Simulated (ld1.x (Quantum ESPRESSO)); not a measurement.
# Copper: generating and testing a TM potential

Aim: build the potential from the settings below, then test how well it stands in for the atom: other configurations, scattering, ghost states and the plane-wave cutoff that it needs.

Program: ld1.x (Quantum ESPRESSO) 7.5. Reference atom: PBE, scalar-relativistic, spherical and spin-unpolarised. All values are calculated.

## Step 1: The atom and the settings

Typed settings, in words:

- element: copper (Cu, Z = 29)
- type: norm-conserving Troullier–Martins (Kleinman–Bylander form)
- frozen core: [Ar]
- valence charge: 11
- reference configuration: 3d10 4s1 4p0
- partial waves: 4p (bound, empty): rc 2.85 bohr; 3d (bound): rc 1.00 bohr; 4s (bound): rc 2.15 bohr
- local potential: the s channel
- core correction: Bessel-smoothed model core inside 0.55 bohr

An earlier all-electron run gives the scale for the radii.

All-electron outer shells of the reference configuration (PBE, scalar-relativistic, ld1.x):

```csv
shell,level (eV),outermost node (bohr),outermost maximum (bohr)
3s,-114.70,0.29,0.61
3p,-72.14,0.26,0.62
3d,-5.04,–,0.60
4s,-4.61,0.89,2.27
4p,-0.70,0.97,3.65
```

## Step 2: Generation

Cu.in

```
 &input
   title='Cu', zed=29., rel=1, dft='PBE', iswitch=3,
   config='[Ar] 3d10 4s1 4p0',
   nld=3, rlderiv=3.10, eminld=-2.0, emaxld=5.0, deld=0.02
 /
 &inputp
   pseudotype=2, tm=.true., lloc=0,
   nlcc=.true., new_core_ps=.true., rcore=0.55,
   file_pseudopw='Cu.UPF', file_wfcaegen='ae.wfc', file_wfcncgen='nc.wfc', file_beta='beta', file_chi='chi'
 /
3
4P  2  1   0.00   0.00  2.85  2.85  0.0
3D  3  2  10.00   0.00  1.00  1.00  0.0
4S  1  0   1.00   0.00  2.15  2.15  0.0
 &test
   configts(1)='3d10 4s1 4p0'
 /
```

Started as:

```
$ ld1.x < Cu.in > Cu.out
```

The output, Cu.out (without the banner and most projector matrices):

```text
     Program LD1 v.7.5
     --------------------------- All-electron run ----------------------------

     Cu
     scalar relativistic calculation

     atomic number is 29.00
     dft =PBE   lsd =0 sic =0 latt =0  beta=0.20 tr2=1.0E-14
     Exchange-correlation= PBE
                           (   1   4   3   4   0   0   0)
     mesh =1199 r(mesh) = 100.25372 a.u. xmin = -7.00 dx = 0.01250
     1 Ry =  13.60569312 eV, c = 137.03599908

     n l     nl                  e(Ry)          e(Ha)          e(eV)
     1 0     1S 1( 2.00)      -650.5489      -325.2745     -8851.1694
     2 0     2S 1( 2.00)       -78.0904       -39.0452     -1062.4738
     2 1     2P 1( 6.00)       -67.3965       -33.6983      -916.9763
     3 0     3S 1( 2.00)        -8.4305        -4.2153      -114.7030
     3 1     3P 1( 6.00)        -5.3024        -2.6512       -72.1430
     3 2     3D 1(10.00)        -0.3703        -0.1851        -5.0378
     4 0     4S 1( 1.00)        -0.3388        -0.1694        -4.6093
     4 1     4P 1( 0.00)        -0.0512        -0.0256        -0.6967

     final scf error:  5.3E-15 reached in  32 iterations

     Etot =   -3309.701531 Ry,   -1654.850765 Ha,  -45030.783357 eV

     Ekin =    3358.932341 Ry,    1679.466170 Ha,   45700.602648 eV
     Encl =   -7969.314771 Ry,   -3984.657386 Ha, -108428.051175 eV
     Eh   =    1435.751702 Ry,     717.875851 Ha,   19534.397054 eV
     Exc  =    -135.070802 Ry,     -67.535401 Ha,   -1837.731883 eV

     normalization and overlap integrals

     s(1S/1S) =  1.000000  <r> =   0.0521  <r2> =    0.0037  r(max) =   0.0341
     s(2S/2S) =  1.000000  <r> =   0.2352  <r2> =    0.0653  r(max) =   0.1960
     s(2P/2P) =  1.000000  <r> =   0.2064  <r2> =    0.0523  r(max) =   0.1585
     s(3S/3S) =  1.000000  <r> =   0.7119  <r2> =    0.5863  r(max) =   0.6112
     s(3P/3P) =  1.000000  <r> =   0.7494  <r2> =    0.6650  r(max) =   0.6189
     s(3D/3D) =  1.000000  <r> =   1.0474  <r2> =    1.5756  r(max) =   0.6036
     s(4S/4S) =  1.000000  <r> =   2.9362  <r2> =   10.2155  r(max) =   2.2710
     s(4P/4P) =  1.000000  <r> =   5.1791  <r2> =   33.4210  r(max) =   3.6517

     ------------------------ End of All-electron run ------------------------

     --------------------- Generating NC pseudopotential ---------------------

      Generating local pot.: lloc=0, matching radius rcloc =   2.1500

      Computing core charge for nlcc:

       r > 0.55 : true rho core
      Core charge pseudized with two Bessel functions
      Integrated core pseudo-charge :   8.97

      Wfc   4P  rcut= 2.880  Using Troullier-Martins method

      Wfc   3D  rcut= 1.008  Using Troullier-Martins method

     ------------------- End of pseudopotential generation -------------------

     [... the all-electron block is printed once more ...]


     Computing logarithmic derivative in   3.08476
     Computing logarithmic derivative in   3.08476
     Computing the partial wave expansion
       no projector for channel:   0
     R is outside the sphere for l=    1 j= 0.00
     R is outside the sphere for l=    2 j= 0.00

     ---------------------- Testing the pseudopotential ----------------------

     Cu
     scalar relativistic calculation

     atomic number is 29.00   valence charge is 11.00
     dft =PBE   lsd =0 sic =0 latt =0  beta=0.20 tr2=1.0E-14
     mesh =1199 r(mesh) = 100.25372 xmin = -7.00 dx = 0.01250

     n l     nl             e AE (Ry)        e PS (Ry)    De AE-PS (Ry)
     3 2     3D   1(10.00)       -0.37027       -0.37027        0.00000
     1 0     4S   1( 1.00)       -0.33878       -0.33878        0.00000
     2 1     4P   1( 0.00)       -0.05121       -0.05121       -0.00000

     eps = 7.5E-15  iter = 11

     Etot =   -3309.701531 Ry,   -1654.850765 Ha,  -45030.783357 eV
     Etotps =  -119.135441 Ry,     -59.567721 Ha,   -1620.920257 eV

     Ekin =     162.214547 Ry,      81.107274 Ha,    2207.041350 eV
     Encl =    -157.678225 Ry,     -78.839112 Ha,   -2145.321537 eV
     Ehrt =      99.304681 Ry,      49.652341 Ha,    1351.109017 eV
     Ecxc =     -41.246789 Ry,     -20.623394 Ha,    -561.191148 eV
     (Ecc =     -18.157881 Ry,      -9.078941 Ha,    -247.050560 eV)
     Epseu=    -181.729657 Ry,     -90.864828 Ha,   -2472.557939 eV

     ---------------------- End of pseudopotential test ----------------------
```

Run time: 1.2 s. Hardware: 1 thread of Neoverse-V2, shared host. This counts the later configuration tests of the new file too.

All-electron and pseudo partial waves u(r) = r·R(r), from the program's wave files:

| r (bohr) | 3d AE | 3d PS | 4s AE | 4s PS |
| --- | --- | --- | --- | --- |
| 0.143 | 0.2146 | 0.0817 | 0.1481 | 0.0196 |
| 0.285 | 0.6236 | 0.4621 | -0.0078 | 0.0407 |
| 0.428 | 0.8831 | 0.8925 | -0.2105 | 0.0653 |
| 0.570 | 0.9695 | 1.0391 | -0.2475 | 0.0949 |
| 0.713 | 0.9502 | 0.9786 | -0.1649 | 0.1318 |
| 0.855 | 0.8828 | 0.8851 | -0.0327 | 0.1773 |
| 0.998 | 0.7991 | 0.7991 | 0.1083 | 0.2328 |
| 1.140 | 0.7154 | 0.7154 | 0.2361 | 0.2966 |
| 1.283 | 0.6368 | 0.6368 | 0.3449 | 0.3663 |
| 1.425 | 0.5666 | 0.5666 | 0.4318 | 0.4352 |
| 1.568 | 0.5040 | 0.5040 | 0.4993 | 0.4977 |
| 1.710 | 0.4493 | 0.4493 | 0.5488 | 0.5475 |
| 1.853 | 0.4010 | 0.4010 | 0.5836 | 0.5833 |
| 1.995 | 0.3588 | 0.3588 | 0.6057 | 0.6056 |
| 2.138 | 0.3215 | 0.3215 | 0.6174 | 0.6174 |
| 2.280 | 0.2888 | 0.2888 | 0.6207 | 0.6207 |
| 2.423 | 0.2597 | 0.2597 | 0.6171 | 0.6171 |
| 2.565 | 0.2340 | 0.2340 | 0.6080 | 0.6080 |
| 2.708 | 0.2110 | 0.2110 | 0.5946 | 0.5946 |
| 2.850 | 0.1906 | 0.1906 | 0.5780 | 0.5780 |
| 2.992 | 0.1723 | 0.1723 | 0.5588 | 0.5588 |
| 3.135 | 0.1559 | 0.1559 | 0.5378 | 0.5378 |
| 3.278 | 0.1411 | 0.1411 | 0.5155 | 0.5155 |
| 3.420 | 0.1279 | 0.1279 | 0.4926 | 0.4926 |
| 3.563 | 0.1160 | 0.1160 | 0.4691 | 0.4691 |
| 3.705 | 0.1053 | 0.1053 | 0.4458 | 0.4458 |

(Continued in part 2 of 2.)
